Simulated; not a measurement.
# Zn7As: from a guess to a relaxed structure, part 4 of 4

The task: take a trial cell of Zn7As to zero force and stress.

DFT PBE, scalar-relativistic, plane waves, PAW.

## (5) Variant: ecutrho_ratio 4, mp_grid.grid [4, 4, 4]

File input.yaml:

```yaml
crystal:
  lattice:
    - [7.1569258805, 0.0, 0.0]
    - [0.0, 7.1569258805, 0.0]
    - [0.0, 0.0, 7.1569258805]
  atoms:
    - { symbol: Zn, position: [0.3332519483, 0.0, 0.0] }
    - { symbol: Zn, position: [0.6667480517, 0.0, 0.0] }
    - { symbol: Zn, position: [0.0, 0.3332519483, 0.0] }
    - { symbol: Zn, position: [0.0, 0.6667480517, 0.0] }
    - { symbol: Zn, position: [0.0, 0.0, 0.3332519483] }
    - { symbol: Zn, position: [0.0, 0.0, 0.6667480517] }
    - { symbol: Zn, position: [0.0, 0.0, 0.0] }
    - { symbol: As, position: [0.5, 0.5, 0.5] }
basis:
  ecutwfc: 420
  ecutrho_ratio: 4
kpoints:
  mp_grid: { grid: [4, 4, 4] }
hamiltonian:
  xc: pbe
scf:
  occupations: { method: gaussian, width: 0.1 }
output:
  forces: true
  eigenvalues: true
  stress: true
```

Run with:

```sh
$ dft run input.yaml --threads 1 --pin off --max-ram 2560MiB --backend cpu --events-out ev --progress --plain --runs-dir out
```

The log of the run, shortened:

```text
Warning: RAYON_NUM_THREADS=1 ignored (pool sized by the plan → 1); use --threads N
[...]
Pseudopotentials: kind: paw
Pseudopotential: Zn, paw, valence charge 12, recommended cutoff 420 eV (normal), Zn.paw
Pseudopotential: As, paw, valence charge 15, recommended cutoff 420 eV (normal), As.paw
Functional definition: PBE
[...]
Crystal: 8 atoms, lattice volume = 366.589 Å³
[...]
  atom   5  Zn     0.00000000     0.00000000     0.05196224
  atom   6  Zn     0.00000000     0.00000000    -0.05196224
  atom   7  Zn    -0.00000000    -0.00000000    -0.00000000
  atom   8  As     0.00000000     0.00000000     0.00000000
[...]
--- Stress (GPa, compression-positive) ---
       -0.158037      -0.000000       0.000000
        0.000000      -0.158037       0.000000
        0.000000       0.000000      -0.158037
  P = ⅓ Tr σ = -0.1580 GPa (-1.580 kbar)
--- Band table (eV; the first three rows and the last of 10) ---
[...]
```

Wall time 14 s (1 thread of Intel Xeon Platinum 8488C (Sapphire Rapids), shared host); peak memory 0.66 GiB.

```
    run     ending  energy change  pressure (GPa)  gap (eV)  force (eV/Å)  cycles     time
 step 4  converged              0             0.0      0.00          0.00       -  1.9 min
variant  converged  +4.0 meV/atom            -0.2      0.00          0.05      14     14 s
```

Changing the k-point mesh moves the energy by +4.0 meV/atom, and the largest force goes from 0.00 to 0.05 eV/Å. Sampling errors of the energy have no fixed sign. These settings are too coarse to quote as the system's properties.

## (6) Results

What follows sums up all 4 parts. Changes of volume or cell count from the first structure of part 1.

```
                              quantity                                                                      value
symmetry at the end (tolerance 0.05 Å)                                                space group Pm-3m (No. 221)
                     conventional cell  a = 7.157 Å, b = 7.157 Å, c = 7.157 Å, α = 90.00°, β = 90.00°, γ = 90.00°
                                volume                                                              45.82 Å³/atom
              energy over the elements                                                              +1.00 eV/atom
                       gap on the mesh                                                               none (metal)
```

What this shows: The space group Pm-3m (No. 221) is kept, and the volume per atom grows by 60.6 % from the first guess. With a positive formation energy it can't be a ground state. No finished test with a distortion of lower symmetry is shown, so the end may be a saddle point. Where forces pass 15 eV/Å atoms stand far too close, the PAW spheres overlap strongly and those numbers are rough.
